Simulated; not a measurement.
# KRu: one candidate of a structure search

Aim: relax a trial structure of KRu and see where it ends.

Computed with an electronic-structure code (DFT PBE, scalar-relativistic, plane waves, PAW, unless a step's input says otherwise).

**1. The system as given**

The structure is tetragonal, space group I4/mmm (No. 139). The conventional cell has a = 4.674 Å, b = 4.674 Å, c = 5.102 Å, α = 90.00°, β = 90.00°, γ = 90.00°. K (site symmetry 4/mmm) has 2 Ru at 2.55 Å as nearest neighbours. Around Ru (site symmetry 4/mmm) lie 2 K at 2.55 Å.

Structure file:

```cif
data_structure
_symmetry_space_group_name_H-M 'P 1'
_symmetry_Int_Tables_number 1
_cell_length_a 4.1749
_cell_length_b 4.1749
_cell_length_c 4.1749
_cell_angle_alpha 111.923
_cell_angle_beta 111.923
_cell_angle_gamma 104.671
_cell_volume 55.72
loop_
_atom_site_label
_atom_site_type_symbol
_atom_site_fract_x
_atom_site_fract_y
_atom_site_fract_z
_atom_site_occupancy
K1 K 0.50000 0.50000 0.00000 1
Ru1 Ru 0.00000 0.00000 0.00000 1
```

The cell is invented: random cell by space group and Wyckoff sites (I4/mmm, No. 139). Lengths come from tabulated atomic sizes and are only a guess.

**2. A first look at the guess**

The input, input.yaml:

```yaml
crystal:
  lattice:
    - [-2.33687527, 2.33687527, 2.55100617]
    - [2.33687527, -2.33687527, 2.55100617]
    - [2.33687527, 2.33687527, -2.55100617]
  atoms:
    - { symbol: K, position: [0.5, 0.5, 0.0] }
    - { symbol: Ru, position: [0.0, 0.0, 0.0] }
basis:
  ecutwfc: 420
kpoints:
  mp_grid: { grid: [6, 6, 6] }
hamiltonian:
  xc: pbe
scf:
  occupations: { method: gaussian, width: 0.1 }
  lower_state_search: "off"
output:
  forces: true
  stress: true
  eigenvalues: true
```

The run is started by

```sh
> dft run input.yaml --threads 1 --pin off --max-ram 2048MiB --backend cpu --events-out ev --progress --plain --runs-dir out
```

The program printed, cut to the lines that bear on the results:

```text
Warning: RAYON_NUM_THREADS=1 ignored (pool sized by the plan → 1); use --threads N
[...]
Pseudopotentials: kind: paw
Pseudopotential: K, paw, valence charge 9, recommended cutoff 420 eV (normal), K.paw
Pseudopotential: Ru, paw, valence charge 16, recommended cutoff 420 eV (normal), Ru.paw
Functional definition: PBE
[...]
Crystal: 2 atoms, lattice volume = 55.724 Å³
Basis set: ecut = 420 eV, 1057 PW (Γ), exchange–correlation on 60×60×60 points (8 copies of the dense FFT grid, shifted against one another)
Bands: 17, of which v1, the nominal top of the filled ones, is band 13 counted from 1 (12 counted from 0)
Symmetry: 16 space group operations
Space group: I4/mmm (ITA 139), of the structure as read, at distance tolerance 3.8e-5 Å
k-points: 30 of 216
[...]
SCF iter   1: F=—  HF=-7410.843653 eV  |F-HF|=—  |Δ(HF+E_count)|=         —  Δρ=1.59e-2  dr2=9.75e-2  ethr=1.77e-3  ⟨swp⟩=5.0  Hψ=2554  notcnv=0
[...]
SCF iter   8: F=-7410.826465 eV  HF=-7410.826465 eV  |F-HF|=6.16e-9  |Δ(HF+E_count)|=   5.96e-8  Δρ=5.99e-6  dr2=2.10e-8  ethr=4.00e-10  ⟨swp⟩=4.8  Hψ=2085  notcnv=0
[...]
SCF converged after 8 iterations
Free energy (F): -7410.826465 eV
[...]
E sigma→0 (E₀):  -7410.801289 eV
Entropy (-TS):   -0.050352 eV (-25.176 meV/atom)
Fermi energy:    7.426389 eV
[...]
--- Forces (eV/Å), atoms counted from 1 ---
  atom   1  K      0.00000000    -0.00000000    -0.00000000
  atom   2  Ru    -0.00000000     0.00000000     0.00000000
[...]
--- Stress (GPa, compression-positive) ---
       -1.731325       0.000000       0.000000
        0.000000      -1.731325       0.000000
       -0.000000      -0.000000       7.616983
  P = ⅓ Tr σ = 1.3848 GPa (13.848 kbar)
--- Band table (eV; the first three rows and the last of 30) ---
  k-point 0: bands = ["-63.5222", "-33.7150", "-33.5851", "-33.5851", "-22.4148", "-6.1655", "-5.7694", "-5.7694", "4.8096", "6.3511", "6.3511", "6.5944", "6.7530", "7.3228", "15.0403", "15.4626", "15.4626"]
[...]
```

It took 1.7 s on 1 thread of Arm Neoverse V2, shared host; peak memory 0.37 GiB.

From the probe: pressure 1.4 GPa, largest force 0.00 eV/Å, gap on this mesh none (metal). A guess like this is first relaxed loosely on the coarse mesh.

**3. Rough relaxation on the coarse mesh**

input.yaml: that of step 2 with these lines changed.

```diff
@@ -21 +21,6 @@
   eigenvalues: true
+relax:
+  adjacent_minimum: "off"
+  f_tol: 0.04
+  max_steps: 70
+  cell: { stress_tol: 0.4 }
```

The run is started by

```sh
> dft run input.yaml --threads 1 --pin off --max-ram 2048MiB --backend cpu --events-out ev --progress --plain --runs-dir out
```

The program printed:

```text
Warning: RAYON_NUM_THREADS=1 ignored (pool sized by the plan → 1); use --threads N
Engine: dft, aarch64-unknown-linux-gnu
[... 4 set-up lines as earlier in the session ...]
  parameter kappa = 0.804
  parameter beta = 0.06672455060314922
  exchange = pbe_x(kappa = kappa, mu = beta*pi^2/3)
  correlation = pbe_c(beta = beta)
Crystal: 2 atoms, lattice volume = 55.724 Å³
Basis set: ecut = 420 eV, 1057 PW (Γ), exchange–correlation on 60×60×60 points (8 copies of the dense FFT grid, shifted against one another)
Bands: 17, of which v1, the nominal top of the filled ones, is band 13 counted from 1 (12 counted from 0)
[... 2 set-up lines as earlier in the session ...]
k-points: 30 of 216
Non-local potential: K, projectors of the file, l = 0: 3, l = 1: 2, l = 2: 2
Non-local potential: Ru, projectors of the file, l = 0: 3, l = 1: 2, l = 2: 2, l = 3: 1
PAW form: soft (Blöchl's): semilocal exchange-correlation on the pseudo side does not see the compensation charge
PAW one-centre angular grid: K, 110 points (default); XC on 64 Gauss nodes
PAW one-centre angular grid: Ru, 590 points (default); XC on 64 Gauss nodes
Initial density: superposition of atomic densities (neutral atoms: chi_scale 0, normalization atom), corrected by the library's trained network
Initial wavefunctions: pseudopotential atomic-orbital guess
Functional: x = pbe(κ = 0.804, μ = 0.2195149727645171), c = pbe(β = 0.06672455060314922)
SCF iter   1: F=—  HF=-7410.843653 eV  |F-HF|=—  |Δ(HF+E_count)|=         —  Δρ=1.59e-2  dr2=9.75e-2  ethr=1.77e-3  ⟨swp⟩=5.0  Hψ=2554  notcnv=0
preconditioner: auto → Kerker (q_TF=auto, 2.387 Å⁻¹)  [metal: Δε(μ)=0.019 eV  Ē_g=9.116 eV  σ=0.100 eV  W_gap=0.11  n_scr=12 (ndim 8)  ℏωp=19.3 eV  f_vac=0.000  D(μ)=9.62/eV (n_scr^D=156)]
SCF iter   2: F=—  HF=-7410.829637 eV  |F-HF|=—  |Δ(HF+E_count)|=   1.40e-2  Δρ=7.35e-3  dr2=1.59e-2  ethr=3.90e-4  ⟨swp⟩=1.1  Hψ=752  notcnv=0
SCF iter   3: F=—  HF=-7410.827756 eV  |F-HF|=—  |Δ(HF+E_count)|=   1.88e-3  Δρ=2.43e-3  dr2=5.67e-3  ethr=6.36e-5  ⟨swp⟩=1.0  Hψ=510  notcnv=0
SCF iter   4: F=—  HF=-7410.826586 eV  |F-HF|=—  |Δ(HF+E_count)|=   1.17e-3  Δρ=8.24e-4  dr2=6.44e-4  ethr=2.27e-5  ⟨swp⟩=1.5  Hψ=531  notcnv=0
SCF iter   5: F=—  HF=-7410.826462 eV  |F-HF|=—  |Δ(HF+E_count)|=   1.24e-4  Δρ=2.04e-4  dr2=3.33e-5  ethr=2.58e-6  ⟨swp⟩=2.5  Hψ=736  notcnv=0
SCF iter   6: F=—  HF=-7410.826464 eV  |F-HF|=—  |Δ(HF+E_count)|=   1.92e-6  Δρ=4.84e-5  dr2=2.01e-6  ethr=1.33e-7  ⟨swp⟩=2.4  Hψ=731  notcnv=0
SCF iter   7: F=—  HF=-7410.826465 eV  |F-HF|=—  |Δ(HF+E_count)|=   6.24e-7  Δρ=1.87e-5  dr2=3.25e-7  ethr=8.03e-9  ⟨swp⟩=2.2  Hψ=682  notcnv=0
SCF iter   8: F=-7410.826465 eV  HF=-7410.826465 eV  |F-HF|=6.16e-9  |Δ(HF+E_count)|=   5.96e-8  Δρ=5.99e-6  dr2=2.10e-8  ethr=4.00e-10  ⟨swp⟩=4.8  Hψ=2085  notcnv=0
SCF 1 converged in 8 iterations: F = -7410.826465 eV  dr2 = 2.10e-8
relax step   1: F+E_penalty+E_count = -7410.82646459 eV  Δ(F+E_penalty+E_count) = +0.000e0 eV  max|allowed force component| = 1.972e-31 eV/Å  Δτ_max = 0.0000 Å  P = +1.385 GPa  Ω = 55.724 Å³  (8 SCF iters, dr2 threshold 1.00e-7 eV, accepted)
Crystal: 2 atoms, lattice volume = 53.249 Å³
Initial density: handed on by an earlier stage of this run
Initial wavefunctions: those handed on with the density
iter 1 solved again at ethr=3.70e-4 eV; its pass at ethr=3.10e-3 eV (dr2=9.25e-2 eV) is discarded
SCF iter   1: F=—  HF=-7410.964698 eV  |F-HF|=—  |Δ(HF+E_count)|=         —  Δρ=1.63e-2  dr2=9.20e-2  ethr=3.70e-4  ⟨swp⟩=1.0  Hψ=3400  notcnv=0
preconditioner: auto → Kerker (q_TF=auto, 2.405 Å⁻¹)  [metal: Δε(μ)=0.027 eV  Ē_g=9.026 eV  σ=0.100 eV  W_gap=0.15  n_scr=14 (ndim 8)  ℏωp=19.7 eV  f_vac=0.000  D(μ)=10.31/eV (n_scr^D=180)]
SCF iter   2: F=—  HF=-7410.954053 eV  |F-HF|=—  |Δ(HF+E_count)|=   1.06e-2  Δρ=9.23e-3  dr2=2.70e-2  ethr=3.68e-4  ⟨swp⟩=1.0  Hψ=510  notcnv=0
SCF iter   3: F=—  HF=-7410.951652 eV  |F-HF|=—  |Δ(HF+E_count)|=   2.40e-3  Δρ=3.66e-3  dr2=7.63e-3  ethr=1.08e-4  ⟨swp⟩=1.0  Hψ=510  notcnv=0
SCF iter   4: F=—  HF=-7410.950487 eV  |F-HF|=—  |Δ(HF+E_count)|=   1.17e-3  Δρ=9.59e-4  dr2=5.26e-4  ethr=3.05e-5  ⟨swp⟩=1.5  Hψ=571  notcnv=0
SCF iter   5: F=—  HF=-7410.950428 eV  |F-HF|=—  |Δ(HF+E_count)|=   5.81e-5  Δρ=3.13e-4  dr2=2.24e-5  ethr=2.10e-6  ⟨swp⟩=2.5  Hψ=919  notcnv=0
SCF iter   6: F=—  HF=-7410.950437 eV  |F-HF|=—  |Δ(HF+E_count)|=   8.52e-6  Δρ=7.55e-5  dr2=1.94e-6  ethr=8.95e-8  ⟨swp⟩=2.5  Hψ=712  notcnv=0
SCF iter   7: F=-7410.950438 eV  HF=-7410.950438 eV  |F-HF|=9.00e-8  |Δ(HF+E_count)|=   7.97e-7  Δρ=2.03e-5  dr2=1.39e-7  ethr=8.00e-10  ⟨swp⟩=3.0  Hψ=1982  notcnv=0
SCF 2 converged in 7 iterations: F = -7410.950438 eV  dr2 = 1.39e-7
relax step   2: F+E_penalty+E_count = -7410.95043791 eV  Δ(F+E_penalty+E_count) = -1.240e-1 eV  max|allowed force component| = 4.930e-30 eV/Å  Δτ_max = 0.0000 Å  P = +2.034 GPa  Ω = 53.249 Å³  energy of the carried Pulay correction = +2.818e-4 eV  (7 SCF iters, dr2 threshold 2.00e-7 eV, accepted)
Crystal: 2 atoms, lattice volume = 54.689 Å³
Basis set: ecut = 420 eV, 1065 PW (Γ), exchange–correlation on 60×60×60 points (8 copies of the dense FFT grid, shifted against one another)
iter 1 solved again at ethr=7.36e-5 eV; its pass at ethr=3.10e-3 eV (dr2=1.84e-2 eV) is discarded
SCF iter   1: F=—  HF=-7411.064459 eV  |F-HF|=—  |Δ(HF+E_count)|=         —  Δρ=1.11e-2  dr2=1.81e-2  ethr=7.36e-5  ⟨swp⟩=2.0  Hψ=3374  notcnv=0
preconditioner: auto → Kerker (q_TF=auto, 2.395 Å⁻¹)  [metal: Δε(μ)=0.007 eV  Ē_g=8.866 eV  σ=0.100 eV  W_gap=0.04  n_scr=14 (ndim 8)  ℏωp=19.4 eV  f_vac=0.000  D(μ)=9.85/eV (n_scr^D=164)]
SCF iter   2: F=—  HF=-7411.062720 eV  |F-HF|=—  |Δ(HF+E_count)|=   1.74e-3  Δρ=5.30e-3  dr2=5.07e-3  ethr=7.25e-5  ⟨swp⟩=1.0  Hψ=510  notcnv=0
SCF iter   3: F=—  HF=-7411.062630 eV  |F-HF|=—  |Δ(HF+E_count)|=   9.00e-5  Δρ=3.62e-3  dr2=3.19e-3  ethr=2.03e-5  ⟨swp⟩=1.1  Hψ=512  notcnv=0
SCF iter   4: F=—  HF=-7411.062190 eV  |F-HF|=—  |Δ(HF+E_count)|=   4.40e-4  Δρ=5.14e-4  dr2=1.57e-4  ethr=1.28e-5  ⟨swp⟩=1.0  Hψ=510  notcnv=0
SCF iter   5: F=—  HF=-7411.062183 eV  |F-HF|=—  |Δ(HF+E_count)|=   6.68e-6  Δρ=1.68e-4  dr2=7.83e-6  ethr=6.28e-7  ⟨swp⟩=2.4  Hψ=835  notcnv=0
SCF iter   6: F=—  HF=-7411.062185 eV  |F-HF|=—  |Δ(HF+E_count)|=   1.59e-6  Δρ=3.59e-5  dr2=4.83e-7  ethr=3.13e-8  ⟨swp⟩=1.2  Hψ=547  notcnv=0
SCF iter   7: F=-7411.062186 eV  HF=-7411.062186 eV  |F-HF|=1.17e-8  |Δ(HF+E_count)|=   5.74e-7  Δρ=1.01e-5  dr2=3.21e-8  ethr=8.00e-10  ⟨swp⟩=5.0  Hψ=2172  notcnv=0
SCF 3 converged in 7 iterations: F = -7411.062186 eV  dr2 = 3.21e-8
relax step   3: F+E_penalty+E_count = -7411.06218566 eV  Δ(F+E_penalty+E_count) = -1.117e-1 eV  max|allowed force component| = 6.163e-32 eV/Å  Δτ_max = 0.0000 Å  P = +1.239 GPa  Ω = 54.689 Å³  energy of the carried Pulay correction = +1.517e-4 eV  (7 SCF iters, dr2 threshold 2.00e-7 eV, accepted)
[... 12 lines left out ...]
relax step   4: F+E_penalty+E_count = -7411.13440798 eV  Δ(F+E_penalty+E_count) = -7.222e-2 eV  max|allowed force component| = 1.026e-29 eV/Å  Δτ_max = 0.0000 Å  P = +0.634 GPa  Ω = 55.355 Å³  energy of the carried Pulay correction = +1.065e-4 eV  (7 SCF iters, dr2 threshold 2.00e-7 eV, accepted)
[... 12 lines left out ...]
relax step   5: F+E_penalty+E_count = -7411.15474463 eV  Δ(F+E_penalty+E_count) = -2.034e-2 eV  max|allowed force component| = 1.578e-30 eV/Å  Δτ_max = 0.0000 Å  P = +0.117 GPa  Ω = 55.884 Å³  energy of the carried Pulay correction = +7.472e-5 eV  (7 SCF iters, dr2 threshold 2.00e-7 eV, accepted)
[... 11 lines left out ...]
relax step   6: F+E_penalty+E_count = -7411.16527509 eV  Δ(F+E_penalty+E_count) = -1.053e-2 eV  max|allowed force component| = 1.578e-30 eV/Å  Δτ_max = 0.0000 Å  P = +0.490 GPa  Ω = 55.884 Å³  stress off target by 9.91e-1 GPa  SCF on the basis re-selected at this cell (its energy is not comparable with the rows above)  (7 SCF iters)
[... 13 lines left out ...]
relax step   7: F+E_penalty+E_count = -7411.16802495 eV  Δ(F+E_penalty+E_count) = -2.750e-3 eV  max|allowed force component| = 4.536e-30 eV/Å  Δτ_max = 0.0000 Å  P = +0.278 GPa  Ω = 56.572 Å³  energy of the carried Pulay correction = -7.230e-5 eV  (6 SCF iters, dr2 threshold 2.00e-7 eV, accepted)
[... 12 lines left out ...]
relax step   8: F+E_penalty+E_count = -7411.16880055 eV  Δ(F+E_penalty+E_count) = -7.756e-4 eV  max|allowed force component| = 1.363e-28 eV/Å  Δτ_max = 0.0000 Å  P = -0.033 GPa  Ω = 57.684 Å³  energy of the carried Pulay correction = -2.160e-4 eV  (6 SCF iters, dr2 threshold 2.00e-7 eV, accepted)
iter 1 solved again at ethr=5.54e-7 eV; its pass at ethr=3.10e-3 eV (dr2=1.39e-4 eV) is discarded
SCF iter   1: F=—  HF=-7411.168944 eV  |F-HF|=—  |Δ(HF+E_count)|=         —  Δρ=5.88e-5  dr2=2.68e-7  ethr=5.54e-7  ⟨swp⟩=2.6  Hψ=3701  notcnv=0
eigensolver tolerance schedule: the retry pair's looser diagonalisation over-reported the residual by 516.46 of it (diagonalisation noise at 0.10 of the residual, at the tolerance the schedule requests for it); recorded, not acted on — ethr = c·dr2/N_el stays at c = 1.0e-1
preconditioner: auto → Kerker (q_TF=auto, 2.373 Å⁻¹)  [metal: Δε(μ)=0.020 eV  Ē_g=8.658 eV  σ=0.100 eV  W_gap=0.11  n_scr=14 (ndim 8)  ℏωp=18.9 eV  f_vac=0.000  D(μ)=9.86/eV (n_scr^D=168)]
SCF iter   2: F=—  HF=-7411.168951 eV  |F-HF|=—  |Δ(HF+E_count)|=   6.82e-6  Δρ=2.90e-5  dr2=5.11e-8  ethr=1.07e-9  ⟨swp⟩=2.1  Hψ=893  notcnv=0
SCF iter   3: F=—  HF=-7411.168953 eV  |F-HF|=—  |Δ(HF+E_count)|=   2.41e-6  Δρ=1.05e-5  dr2=1.80e-8  ethr=2.04e-10  ⟨swp⟩=2.0  Hψ=881  notcnv=0
iter 4 did not close the SCF: its close was put off for the readings that it lacked (scf_convergence_deferred on its scf_iter line)
SCF iter   4: F=-7411.168954 eV  HF=-7411.168954 eV  |F-HF|=9.28e-9  |Δ(HF+E_count)|=   8.20e-8  Δρ=2.33e-6  dr2=6.70e-10  ethr=7.20e-11  ⟨swp⟩=1.0  Hψ=510  notcnv=0
iter 5 did not close the SCF: its close was put off for the readings that it lacked (scf_convergence_deferred on its scf_iter line)
SCF iter   5: F=-7411.168954 eV  HF=-7411.168954 eV  |F-HF|=5.46e-12  |Δ(HF+E_count)|=   9.44e-9  Δρ=4.02e-7  dr2=8.47e-11  ethr=2.68e-12  ⟨swp⟩=2.4  Hψ=829  notcnv=0
SCF iter   6: F=-7411.168954 eV  HF=-7411.168954 eV  |F-HF|=3.64e-12  |Δ(HF+E_count)|=  2.91e-11  Δρ=1.60e-7  dr2=8.60e-12  ethr=1.00e-12  ⟨swp⟩=2.0  Hψ=1500  notcnv=0
SCF 9 converged in 6 iterations: F = -7411.168954 eV  dr2 = 8.60e-12
relax step   9: F+E_penalty+E_count = -7411.16895357 eV  Δ(F+E_penalty+E_count) = -1.530e-4 eV  max|allowed force component| = 1.408e-28 eV/Å  Δτ_max = 0.0000 Å  P = -0.046 GPa  Ω = 57.684 Å³  stress off target by 8.13e-2 GPa  SCF on the basis re-selected at this cell (its energy is not comparable with the rows above)  (6 SCF iters)
basis re-selected at this cell: Δ(F+E_penalty+E_count) = -1.530e-4 eV, ΔP = -0.012 GPa vs the last step (what re-selecting the basis moved, of the pressure what is left beyond the Pulay correction that the steps carried, after the strain that the cell walked since its last selection, with what the two solves' SCF thresholds leave and, on support functions, any second-order correction that the steps lacked; it is no measure of the basis error at this ecutwfc). This SCF's stress stands 8.13e-2 GPa from its target on what of the cell is left free (relax.cell.stress_tol is 4.00e-1 GPa) and its largest allowed force component is 1.41e-28 eV/Å (relax.f_tol is 4.00e-2 eV/Å): within both
SCF converged after 6 iterations
Free energy (F): -7411.168954 eV
Harris-Foulkes:  -7411.168954 eV  (|F-HF|=3.64e-12)
Internal energy: -7411.119636 eV  (E = F + TS)
E sigma→0 (E₀):  -7411.144295 eV
Entropy (-TS):   -0.049317 eV (-24.659 meV/atom)
Fermi energy:    7.050872 eV
--- Per-component energies (eV) ---
  E_band       = -354.026586
  E_kinetic    = 773.149800
  E_local      = -2760.324241  (includes V_loc(G=0)·N_el)
  E_nonlocal   = 364.609812
  E_hartree    = 961.488496
  E_xc         = -321.672419
  E_vxc        = -398.455127  (∫ρ·V_xc dr)
  E_paw        = -4246.229057  (= ΣΔE_a)
  E_vpaw       = -255.983725  (= ΣTr[D̂ρ^β])
  E_aug_tail   = -0.000179  (compensation charges beyond the density's cutoff)
  E_ewald      = -2182.141849
  E_smearing   = -0.049317  (= −TS)
  E_closure    = 0.000000  (closes the sum)
  Σ components = -7411.168954   (vs F -7411.168954, Δ=0.00e0)
--- Forces (eV/Å), atoms counted from 1 ---
  atom   1  K     -0.00000000     0.00000000     0.00000000
  atom   2  Ru     0.00000000    -0.00000000     0.00000000
  max |Σ_I F_I| component: 2.44e-28 eV/Å
--- Stress (GPa, compression-positive) ---
       -0.081290       0.000000       0.000000
        0.000000      -0.081290      -0.000000
        0.000000      -0.000000       0.025108
  P = ⅓ Tr σ = -0.0458 GPa (-0.458 kbar)
--- Band table (eV; the first three rows and the last of 30) ---
  k-point 0: bands = ["-63.8886", "-33.9754", "-33.9750", "-33.9750", "-22.4760", "-5.9795", "-5.9772", "-5.9772", "4.3638", "6.4376", "6.4376", "6.4460", "6.5033", "6.5041", "14.5003", "14.5007", "14.5007"]
  k-point 1: bands = ["-63.8885", "-33.9759", "-33.9758", "-33.9753", "-22.4703", "-6.0502", "-5.9978", "-5.9953", "4.9119", "6.2803", "6.5733", "6.6541", "6.6604", "6.7338", "13.0385", "13.6585", "13.6653"]
  k-point 2: bands = ["-63.8884", "-33.9776", "-33.9765", "-33.9760", "-22.4611", "-6.1410", "-6.0326", "-6.0295", "5.9804", "5.9844", "6.7168", "7.0581", "7.0593", "7.2248", "10.4489", "13.0088", "13.0150"]
  k-point 29: bands = ["-63.8884", "-33.9789", "-33.9765", "-33.9765", "-22.4575", "-6.1632", "-6.0469", "-6.0469", "5.8480", "6.3257", "6.7953", "7.2315", "7.2315", "7.9027", "9.2277", "12.9812", "12.9812"]
--- Relaxed structure (7 steps of the walk, 7 accepted, 2 SCFs on fresh bases) ---
  F+E_penalty+E_count = -7411.16895357 eV   max|allowed force component| = 1.408e-28 eV/Å   (the final SCF, on the basis selected at the relaxed cell)
  cell:  # Å, volume = 57.6835 Å³
    - [-2.1701299460552983, 2.1701299460552983, 3.0621062753713986]
    - [2.1701299460552983, -2.1701299460552983, 3.0621062753713986]
    - [2.1701299460552983, 2.1701299460552983, -3.0621062753713986]
  atoms:
    - { symbol: K, position: [0.5000000000000001, 0.5000000000000001, -1.7943811159992735e-35] }
    - { symbol: Ru, position: [-1.4548668343533634e-36, -1.6720614405377505e-36, -1.5049250968688306e-36] }
```

Run time: 15 s. Hardware: 1 thread of Arm Neoverse V2, shared host; peak memory 0.39 GiB.

Relaxation path:

| step | E - E(step 1) (eV/cell) | largest force component (eV/Å) | pressure (GPa) | volume (Å³) |
| --- | --- | --- | --- | --- |
| 1 | 0.0000 | 0.0000 | 1.38 | 55.72 |
| 2 | -0.1240 | 0.0000 | 2.03 | 53.25 |
| 3 | -0.2357 | 0.0000 | 1.24 | 54.69 |
| 4 | -0.3079 | 0.0000 | 0.63 | 55.36 |
| 5 | -0.3283 | 0.0000 | 0.12 | 55.88 |
| 6 | -0.3388 | 0.0000 | 0.49 | 55.88 |
| 7 | -0.3416 | 0.0000 | 0.28 | 56.57 |
| 8 | -0.3423 | 0.0000 | -0.03 | 57.68 |
| 9 | -0.3425 | 0.0000 | -0.05 | 57.68 |

Step 1 is the start. Steps 6, 9 each repeat the geometry before them on a plane-wave basis chosen anew, so the energy can jump there without any move.

Lengths and angles in the start's conventional setting:

|  | before | after | change |
| --- | --- | --- | --- |
| a (Å) | 4.674 | 4.340 | -7.1 % |
| b (Å) | 4.674 | 4.340 | -7.1 % |
| c (Å) | 5.102 | 6.124 | +20.0 % |
| volume (Å³/atom) | 27.86 | 28.84 | +3.5 % |
| shortest distance (Å) | 2.551 | 3.062 | +20.0 % |
| space group (0.01 Å) | I4/mmm | I4/mmm | same |

Forces and stress were held to the start's 16 operations: a distortion of lower symmetry was not tested.

(Continued in part 2 of 2.)
